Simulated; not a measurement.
# Indium, beta-Sn type under BLYP: structure, energy and stiffness, part 2 of 2

Aim: take indium in the beta-Sn type structure, relax it, solve it on a dense k-mesh, then scale the cell to 7 volumes from 88 to 112 % of the relaxed one and try a fit of the equation of state. Spin polarisation is left out. The k-meshes are 11×11×8 for the relaxation; 17×17×13 for the dense run; 11×11×9 for the volumes.

DFT, BLYP, plane waves (420 eV) with PAW, scalar-relativistic. The steps go on from the part before.

### 3 Dense single point

Contents of input.yaml:

```yaml
crystal:
  lattice:
    - [-3.3253779567, 3.7854499987, 1.6092577193]
    - [3.7854499987, -3.3253779567, 1.6092577193]
    - [2.6867432321, 2.6867432321, -0.7666349316]
  atoms:
    - { symbol: In, position: [0.0067000097, 0.9932999903, 0.0] }
    - { symbol: In, position: [0.7432999903, 0.2567000097, 0.5] }
hamiltonian:
  xc: blyp
  pseudopotentials:
    kind: paw
    paw:
      In: "pseudopotentials/In.paw"
basis:
  ecutwfc: 420
  fft_grid_basis: typed
kpoints:
  mp_grid: { grid: [17, 17, 13], shift: [0, 0, 0] }
magnetization:
  spin_polarized: false
scf:
  occupations: { method: fermi_dirac, width: 0.1 }
```

What it wrote, cut to the lines that bear on the results:

```text
Warning: RAYON_NUM_THREADS=2 ignored (pool sized by the plan → 2); use --threads N
[...]
Pseudopotentials: kind: paw
Pseudopotential: In, paw, valence charge 13, recommended cutoff 420 eV (normal), <dir>
Functional definition: BLYP
[...]
Crystal: 2 atoms, lattice volume = 63.998 Å³
Basis set: ecut = 420 eV, 1257 PW (Γ), exchange–correlation on 72×72×54 points (8 copies of the dense FFT grid, shifted against one another)
Bands: 17, of which v1, the nominal top of the filled ones, is band 13 counted from 1 (12 counted from 0)
Symmetry: 4 space group operations
Space group: C2/c (ITA 15), of the structure as read, at distance tolerance 4.0e-5 Å
k-points: 999 of 3757
[...]
SCF iter   1: F=—  HF=-11227.652066 eV  |F-HF|=—  |Δ(HF+E_count)|=         —  Δρ=5.59e-3  dr2=1.68e-2  ethr=1.77e-3  ⟨swp⟩=5.5  Hψ=84027  notcnv=0
[...]
SCF iter   8: F=-11227.650370 eV  HF=-11227.650370 eV  |F-HF|=1.09e-9  |Δ(HF+E_count)|=   1.25e-9  Δρ=2.93e-6  dr2=1.03e-8  ethr=3.85e-10  ⟨swp⟩=2.4  Hψ=34466  notcnv=0
[...]
SCF converged after 8 iterations
Free energy (F): -11227.650370 eV
[...]
E sigma→0 (E₀):  -11227.632160 eV
Entropy (-TS):   -0.036419 eV (-18.210 meV/atom)
Fermi energy:    8.104686 eV
[...]
```

Run time: 16 s. Hardware: 2 threads of an x86-64 CPU, shared host; peak memory 1.1 GiB.

### 4 The cell scaled to 88 % of its volume

Contents of input.yaml:

```yaml
crystal:
  lattice:
    - [-3.1866563948, 3.6275360584, 1.5421258783]
    - [3.6275360584, -3.1866563948, 1.5421258783]
    - [2.5746629746, 2.5746629746, -0.7346539669]
  atoms:
    - { symbol: In, position: [0.0067000097, 0.9932999903, 0.0] }
    - { symbol: In, position: [0.7432999903, 0.2567000097, 0.5] }
hamiltonian:
  xc: blyp
  pseudopotentials:
    kind: paw
    paw:
      In: "pseudopotentials/In.paw"
basis:
  ecutwfc: 420
  fft_grid_basis: typed
kpoints:
  mp_grid: { grid: [11, 11, 9], shift: [0, 0, 0] }
magnetization:
  spin_polarized: false
scf:
  occupations: { method: fermi_dirac, width: 0.1 }
  lower_state_search: "off"
output:
  stress: true
```

What it wrote, cut to the lines that bear on the results:

```text
Warning: RAYON_NUM_THREADS=2 ignored (pool sized by the plan → 2); use --threads N
[...]
[... 3 set-up lines as earlier in the session ...]
[...]
Crystal: 2 atoms, lattice volume = 56.318 Å³
Basis set: ecut = 420 eV, 1093 PW (Γ), exchange–correlation on 72×72×50 points (8 copies of the dense FFT grid, shifted against one another)
Bands: 17, of which v1, the nominal top of the filled ones, is band 13 counted from 1 (12 counted from 0)
[... 1 set-up line as earlier in the session ...]
Space group: C2/c (ITA 15), of the structure as read, at distance tolerance 3.8e-5 Å
k-points: 300 of 1089
[...]
SCF iter   1: F=—  HF=-11227.572887 eV  |F-HF|=—  |Δ(HF+E_count)|=         —  Δρ=5.98e-3  dr2=1.55e-2  ethr=1.77e-3  ⟨swp⟩=5.4  Hψ=25051  notcnv=0
[...]
SCF iter   7: F=-11227.571239 eV  HF=-11227.571239 eV  |F-HF|=3.50e-8  |Δ(HF+E_count)|=   3.30e-8  Δρ=8.66e-6  dr2=5.92e-8  ethr=3.85e-10  ⟨swp⟩=3.2  Hψ=20758  notcnv=0
[...]
SCF converged after 7 iterations
Free energy (F): -11227.571239 eV
[...]
E sigma→0 (E₀):  -11227.555247 eV
Entropy (-TS):   -0.031985 eV (-15.992 meV/atom)
Fermi energy:    9.701357 eV
[...]
--- Stress (GPa, compression-positive) ---
        3.849466      -0.096690       0.010596
       -0.096690       3.849466       0.010596
        0.010596       0.010596       3.829478
  P = ⅓ Tr σ = 3.8428 GPa (38.428 kbar)
```

Wall time 5.2 s (2 threads of an x86-64 CPU, shared host); peak memory 0.57 GiB.

### 5 The cell scaled to 92 % of its volume

input.yaml, as its differences from that of step 4:

```diff
@@ -2,5 +2,5 @@
   lattice:
-    - [-3.1866563948, 3.6275360584, 1.5421258783]
-    - [3.6275360584, -3.1866563948, 1.5421258783]
-    - [2.5746629746, 2.5746629746, -0.7346539669]
+    - [-3.2342254436, 3.681686371, 1.5651460763]
+    - [3.681686371, -3.2342254436, 1.5651460763]
+    - [2.6130964464, 2.6130964464, -0.7456205683]
   atoms:
```

What it wrote, cut to the lines that bear on the results:

```text
Warning: RAYON_NUM_THREADS=2 ignored (pool sized by the plan → 2); use --threads N
[...]
[... 3 set-up lines as earlier in the session ...]
[...]
Crystal: 2 atoms, lattice volume = 58.878 Å³
Basis set: ecut = 420 eV, 1173 PW (Γ), exchange–correlation on 72×72×54 points (8 copies of the dense FFT grid, shifted against one another)
Bands: 17, of which v1, the nominal top of the filled ones, is band 13 counted from 1 (12 counted from 0)
[... 1 set-up line as earlier in the session ...]
Space group: C2/c (ITA 15), of the structure as read, at distance tolerance 3.9e-5 Å
k-points: 300 of 1089
[...]
SCF iter   1: F=—  HF=-11227.620998 eV  |F-HF|=—  |Δ(HF+E_count)|=         —  Δρ=5.87e-3  dr2=1.61e-2  ethr=1.77e-3  ⟨swp⟩=5.5  Hψ=25128  notcnv=0
[...]
SCF iter   7: F=-11227.619373 eV  HF=-11227.619373 eV  |F-HF|=3.13e-8  |Δ(HF+E_count)|=   6.51e-7  Δρ=8.89e-6  dr2=5.34e-8  ethr=3.85e-10  ⟨swp⟩=3.3  Hψ=20349  notcnv=0
[...]
SCF converged after 7 iterations
Free energy (F): -11227.619373 eV
[...]
E sigma→0 (E₀):  -11227.603035 eV
Entropy (-TS):   -0.032676 eV (-16.338 meV/atom)
Fermi energy:    9.119276 eV
[...]
--- Stress (GPa, compression-positive) ---
        2.257966      -0.026991      -0.001342
       -0.026991       2.257966      -0.001342
       -0.001342      -0.001342       2.226959
  P = ⅓ Tr σ = 2.2476 GPa (22.476 kbar)
```

It took 5.3 s on 2 threads of an x86-64 CPU, shared host; peak memory 0.58 GiB.

### 6 The cell scaled to 96 % of its volume

input.yaml, as its differences from that of step 5:

```diff
@@ -2,5 +2,5 @@
   lattice:
-    - [-3.2342254436, 3.681686371, 1.5651460763]
-    - [3.681686371, -3.2342254436, 1.5651460763]
-    - [2.6130964464, 2.6130964464, -0.7456205683]
+    - [-3.2804349074, 3.7342889975, 1.5875083272]
+    - [3.7342889975, -3.2804349074, 1.5875083272]
+    - [2.6504314398, 2.6504314398, -0.75627373]
   atoms:
```

What it wrote, cut to the lines that bear on the results:

```text
Warning: RAYON_NUM_THREADS=2 ignored (pool sized by the plan → 2); use --threads N
[...]
[... 3 set-up lines as earlier in the session ...]
[...]
Crystal: 2 atoms, lattice volume = 61.438 Å³
Basis set: ecut = 420 eV, 1217 PW (Γ), exchange–correlation on 72×72×54 points (8 copies of the dense FFT grid, shifted against one another)
Bands: 17, of which v1, the nominal top of the filled ones, is band 13 counted from 1 (12 counted from 0)
[... 2 set-up lines as earlier in the session ...]
k-points: 300 of 1089
[...]
SCF iter   1: F=—  HF=-11227.646599 eV  |F-HF|=—  |Δ(HF+E_count)|=         —  Δρ=5.74e-3  dr2=1.67e-2  ethr=1.77e-3  ⟨swp⟩=5.5  Hψ=25224  notcnv=0
[...]
SCF iter   7: F=-11227.644923 eV  HF=-11227.644923 eV  |F-HF|=5.37e-8  |Δ(HF+E_count)|=   1.60e-7  Δρ=1.15e-5  dr2=9.60e-8  ethr=3.85e-10  ⟨swp⟩=3.6  Hψ=23298  notcnv=0
[...]
SCF converged after 7 iterations
Free energy (F): -11227.644923 eV
[...]
E sigma→0 (E₀):  -11227.628114 eV
Entropy (-TS):   -0.033617 eV (-16.809 meV/atom)
Fermi energy:    8.591245 eV
[...]
--- Stress (GPa, compression-positive) ---
        1.019897       0.040572      -0.015163
        0.040572       1.019897      -0.015163
       -0.015163      -0.015163       0.963205
  P = ⅓ Tr σ = 1.0010 GPa (10.010 kbar)
```

It took 5.5 s on 2 threads of an x86-64 CPU, shared host; peak memory 0.59 GiB.

### 7 The cell scaled to 100 % of its volume

input.yaml, as its differences from that of step 6:

```diff
@@ -2,5 +2,5 @@
   lattice:
-    - [-3.2804349074, 3.7342889975, 1.5875083272]
-    - [3.7342889975, -3.2804349074, 1.5875083272]
-    - [2.6504314398, 2.6504314398, -0.75627373]
+    - [-3.3253779567, 3.7854499987, 1.6092577193]
+    - [3.7854499987, -3.3253779567, 1.6092577193]
+    - [2.6867432321, 2.6867432321, -0.7666349316]
   atoms:
```

What it wrote, cut to the lines that bear on the results:

```text
Warning: RAYON_NUM_THREADS=2 ignored (pool sized by the plan → 2); use --threads N
[...]
[... 3 set-up lines as earlier in the session ...]
[...]
Crystal: 2 atoms, lattice volume = 63.998 Å³
Basis set: ecut = 420 eV, 1257 PW (Γ), exchange–correlation on 72×72×54 points (8 copies of the dense FFT grid, shifted against one another)
Bands: 17, of which v1, the nominal top of the filled ones, is band 13 counted from 1 (12 counted from 0)
[... 2 set-up lines as earlier in the session ...]
k-points: 300 of 1089
[...]
SCF iter   1: F=—  HF=-11227.654585 eV  |F-HF|=—  |Δ(HF+E_count)|=         —  Δρ=5.64e-3  dr2=1.74e-2  ethr=1.77e-3  ⟨swp⟩=5.5  Hψ=25192  notcnv=0
[...]
SCF iter   8: F=-11227.652805 eV  HF=-11227.652805 eV  |F-HF|=1.88e-9  |Δ(HF+E_count)|=   1.08e-8  Δρ=2.98e-6  dr2=9.90e-9  ethr=3.85e-10  ⟨swp⟩=4.4  Hψ=15286  notcnv=0
[...]
SCF converged after 8 iterations
Free energy (F): -11227.652805 eV
[...]
E sigma→0 (E₀):  -11227.635387 eV
Entropy (-TS):   -0.034835 eV (-17.418 meV/atom)
Fermi energy:    8.110239 eV
[...]
--- Stress (GPa, compression-positive) ---
        0.055174       0.100058      -0.029083
        0.100058       0.055174      -0.029083
       -0.029083      -0.029083      -0.035744
  P = ⅓ Tr σ = 0.0249 GPa (0.249 kbar)
```

Wall time 5.8 s (2 threads of an x86-64 CPU, shared host); peak memory 0.6 GiB.

### 8 The cell scaled to 104 % of its volume

input.yaml, as its differences from that of step 7:

```diff
@@ -2,5 +2,5 @@
   lattice:
-    - [-3.3253779567, 3.7854499987, 1.6092577193]
-    - [3.7854499987, -3.3253779567, 1.6092577193]
-    - [2.6867432321, 2.6867432321, -0.7666349316]
+    - [-3.3691379481, 3.8352642639, 1.6304345915]
+    - [3.8352642639, -3.3691379481, 1.6304345915]
+    - [2.7220991712, 2.7220991712, -0.7767233903]
   atoms:
```

What it wrote, cut to the lines that bear on the results:

```text
Warning: RAYON_NUM_THREADS=2 ignored (pool sized by the plan → 2); use --threads N
[...]
[... 3 set-up lines as earlier in the session ...]
[...]
Crystal: 2 atoms, lattice volume = 66.558 Å³
Basis set: ecut = 420 eV, 1297 PW (Γ), exchange–correlation on 72×72×54 points (8 copies of the dense FFT grid, shifted against one another)
Bands: 17, of which v1, the nominal top of the filled ones, is band 13 counted from 1 (12 counted from 0)
[... 1 set-up line as earlier in the session ...]
Space group: C2/c (ITA 15), of the structure as read, at distance tolerance 4.1e-5 Å
k-points: 300 of 1089
[...]
SCF iter   1: F=—  HF=-11227.648800 eV  |F-HF|=—  |Δ(HF+E_count)|=         —  Δρ=5.54e-3  dr2=1.79e-2  ethr=1.77e-3  ⟨swp⟩=5.6  Hψ=25298  notcnv=0
[...]
SCF iter   8: F=-11227.646858 eV  HF=-11227.646858 eV  |F-HF|=1.12e-9  |Δ(HF+E_count)|=   2.73e-8  Δρ=3.79e-6  dr2=1.45e-8  ethr=3.85e-10  ⟨swp⟩=4.5  Hψ=15349  notcnv=0
[...]
SCF converged after 8 iterations
Free energy (F): -11227.646858 eV
[...]
E sigma→0 (E₀):  -11227.628692 eV
Entropy (-TS):   -0.036332 eV (-18.166 meV/atom)
Fermi energy:    7.670102 eV
[...]
--- Stress (GPa, compression-positive) ---
       -0.695104       0.148052      -0.041911
        0.148052      -0.695104      -0.041911
       -0.041911      -0.041911      -0.824266
  P = ⅓ Tr σ = -0.7382 GPa (-7.382 kbar)
```

Run time: 5.9 s. Hardware: 2 threads of an x86-64 CPU, shared host; peak memory 0.59 GiB.

### 9 The cell scaled to 108 % of its volume

input.yaml, as its differences from that of step 8:

```diff
@@ -2,5 +2,5 @@
   lattice:
-    - [-3.3691379481, 3.8352642639, 1.6304345915]
-    - [3.8352642639, -3.3691379481, 1.6304345915]
-    - [2.7220991712, 2.7220991712, -0.7767233903]
+    - [-3.4117897917, 3.8838170671, 1.6510751952]
+    - [3.8838170671, -3.4117897917, 1.6510751952]
+    - [2.7565597811, 2.7565597811, -0.7865563758]
   atoms:
@@ -26 +26,5 @@
   stress: true
+  write_density: true
+  write_potential: true
+  elf: true
+  volumetric_format: npy
```

What it wrote, cut to the lines that bear on the results:

```text
Warning: RAYON_NUM_THREADS=2 ignored (pool sized by the plan → 2); use --threads N
[...]
[... 3 set-up lines as earlier in the session ...]
[...]
Crystal: 2 atoms, lattice volume = 69.117 Å³
Basis set: ecut = 420 eV, 1353 PW (Γ), exchange–correlation on 80×80×54 points (8 copies of the dense FFT grid, shifted against one another)
Bands: 17, of which v1, the nominal top of the filled ones, is band 13 counted from 1 (12 counted from 0)
[... 2 set-up lines as earlier in the session ...]
k-points: 300 of 1089
[...]
SCF iter   1: F=—  HF=-11227.632294 eV  |F-HF|=—  |Δ(HF+E_count)|=         —  Δρ=5.47e-3  dr2=1.85e-2  ethr=1.77e-3  ⟨swp⟩=5.6  Hψ=25417  notcnv=0
[...]
SCF iter   8: F=-11227.630120 eV  HF=-11227.630120 eV  |F-HF|=3.81e-9  |Δ(HF+E_count)|=   8.40e-9  Δρ=4.47e-6  dr2=1.91e-8  ethr=3.85e-10  ⟨swp⟩=9.7  Hψ=35883  notcnv=0
[...]
SCF converged after 8 iterations
Free energy (F): -11227.630120 eV
[...]
E sigma→0 (E₀):  -11227.611074 eV
Entropy (-TS):   -0.038092 eV (-19.046 meV/atom)
Fermi energy:    7.265666 eV
[...]
--- Stress (GPa, compression-positive) ---
       -1.276665       0.184100      -0.053106
        0.184100      -1.276665      -0.053106
       -0.053106      -0.053106      -1.444983
  P = ⅓ Tr σ = -1.3328 GPa (-13.328 kbar)
--- Band table (eV; the first three rows and the last of 300) ---
  k-point 0: bands = ["-7.3745", "-7.3729", "-7.3727", "-7.3069", "-7.1626", "-7.1587", "-7.1586", "-7.1355", "-7.1311", "-7.0551", "-0.7362", "4.3718", "5.8342", "8.9434", "12.4668", "13.8049", "13.8200"]
[...]
```

Run time: 8.4 s. Hardware: 2 threads of an x86-64 CPU, shared host; peak memory 0.63 GiB.

The maps below are laid out on this run's own conventional cell (a, b, c = 3.369, 10.318, 3.977 Å).

Density in a lattice plane of the grid's cell (edges 10.32 and 3.98 Å, at 0.000 of the third edge), which holds In.

Ten even steps from ' ' (0.02 e/Å³) to '@' (12.64 e/Å³):
```
--::                                          ..
                                                
                                  ::--..        
                                ..**@@--        
                                  ::--..        
                                                
--::                                          ..
@@**..                                        --
```
Columns run along the first of these edges and rows up along the second, over one cell in 24 and 8 even steps from the bottom left corner. Atoms in the plane (fractional): In at (0.01, 1.00), In at (0.74, 0.50).

ELF in the same plane.

Ten even steps from ' ' (0.00) to '@' (0.32):
```
::++@@%%**--::....::++##%%%%%%**##%%%%%%%%@@%%##
@@%%%%%%****++==--::--==++****%%%%%%@@%%@@@@@@%%
%%%%##**%%%%%%##++::....::--**%%@@++::##%%@@%%%%
======**@@@@@@%%**--......::##%%%%    ::@@@@##==
%%%%##**%%%%%%##++::....::--**%%@@++::##%%@@%%%%
@@%%%%%%****++==--::--==++****%%%%%%@@%%@@@@@@%%
::++@@%%**--::....::++##%%%%%%**##%%%%%%%%@@%%##
    %%%%##::......--**%%@@@@@@**========##@@@@::
```
Columns run along the first of these edges and rows up along the second, over one cell in 24 and 8 even steps from the bottom left corner. Atoms in the plane (fractional): In at (0.01, 1.00), In at (0.74, 0.50).

Both are smooth fields of the valence electrons: close to the nuclei they are not physical.

### 10 The cell scaled to 112 % of its volume

input.yaml, as its differences from that of step 9:

```diff
@@ -2,5 +2,5 @@
   lattice:
-    - [-3.4117897917, 3.8838170671, 1.6510751952]
-    - [3.8838170671, -3.4117897917, 1.6510751952]
-    - [2.7565597811, 2.7565597811, -0.7865563758]
+    - [-3.4534010853, 3.9311853583, 1.6712122432]
+    - [3.9311853583, -3.4534010853, 1.6712122432]
+    - [2.7901796772, 2.7901796772, -0.7961494721]
   atoms:
@@ -26,5 +26 @@
   stress: true
-  write_density: true
-  write_potential: true
-  elf: true
-  volumetric_format: npy
```

What it wrote, cut to the lines that bear on the results:

```text
Warning: RAYON_NUM_THREADS=2 ignored (pool sized by the plan → 2); use --threads N
[...]
[... 3 set-up lines as earlier in the session ...]
[...]
Crystal: 2 atoms, lattice volume = 71.677 Å³
Basis set: ecut = 420 eV, 1409 PW (Γ), exchange–correlation on 80×80×54 points (8 copies of the dense FFT grid, shifted against one another)
Bands: 17, of which v1, the nominal top of the filled ones, is band 13 counted from 1 (12 counted from 0)
[... 1 set-up line as earlier in the session ...]
Space group: C2/c (ITA 15), of the structure as read, at distance tolerance 4.2e-5 Å
k-points: 300 of 1089
[...]
SCF iter   1: F=—  HF=-11227.607425 eV  |F-HF|=—  |Δ(HF+E_count)|=         —  Δρ=5.40e-3  dr2=1.90e-2  ethr=1.77e-3  ⟨swp⟩=5.7  Hψ=25447  notcnv=0
[...]
SCF iter   8: F=-11227.604989 eV  HF=-11227.604989 eV  |F-HF|=7.32e-9  |Δ(HF+E_count)|=   3.32e-8  Δρ=5.29e-6  dr2=2.52e-8  ethr=3.85e-10  ⟨swp⟩=4.7  Hψ=15407  notcnv=0
[...]
SCF converged after 8 iterations
Free energy (F): -11227.604989 eV
[...]
E sigma→0 (E₀):  -11227.584948 eV
Entropy (-TS):   -0.040081 eV (-20.041 meV/atom)
Fermi energy:    6.892568 eV
[...]
--- Stress (GPa, compression-positive) ---
       -1.725180       0.209566      -0.062442
        0.209566      -1.725180      -0.062442
       -0.062442      -0.062442      -1.930747
  P = ⅓ Tr σ = -1.7937 GPa (-17.937 kbar)
```

It took 6.3 s on 2 threads of an x86-64 CPU, shared host; peak memory 0.63 GiB.

### 11 Energy and pressure against volume

The cell was scaled evenly, with its shape and the fractional positions fixed.

```csv
V (Å³/atom),E − E₀ (meV/atom),P from the stress (GPa),P from the fit (GPa)
28.159,40.1,3.84,3.83
29.439,16.2,2.25,2.22
30.719,3.6,1.00,0.97
31.999,0.0,0.02,-0.02
33.279,3.3,-0.74,-0.79
34.559,12.2,-1.33,-1.39
35.839,25.2,-1.79,-1.86
```

Fit (Birch-Murnaghan, third order): V₀ = 31.974 Å³/atom, B₀ = 22 GPa, B₀′ = 5.1, largest residual 0.01 meV/atom.

### 12 Results

The summary covers parts 1 to 2.

| quantity | value |
| --- | --- |
| space group (spins left aside) | Cmcm (No. 63) |
| conventional cell | a = 3.284 Å, b = 10.056 Å, c = 3.876 Å |
| volume | 31.999 Å³/atom |
| shortest distance | 3.282 Å |
| gap on the mesh | none (levels filled in part) |
| relative to body-centred tetragonal | -8 meV/atom |
| V₀, B₀, B₀′ | 31.974 Å³/atom, 22 GPa, 5.1 |

In words: From the guessed start the volume grew by 16.6 % in 27 steps. The cell has left its prototype: it ends as Cmcm. What follows belongs to that structure, not to the type named at the start. The mesh has less symmetry than the lattice, which may have let the distortion in. Against the reference form of indium (body-centred tetragonal, computed apart with the same settings) it stands 8 meV/atom lower, so this level prefers it, against what is seen in nature. Levels at the Fermi energy are filled in part, as in a metal. B₀ comes out at 22 GPa; letting shape and positions relax at each volume could only lower it.
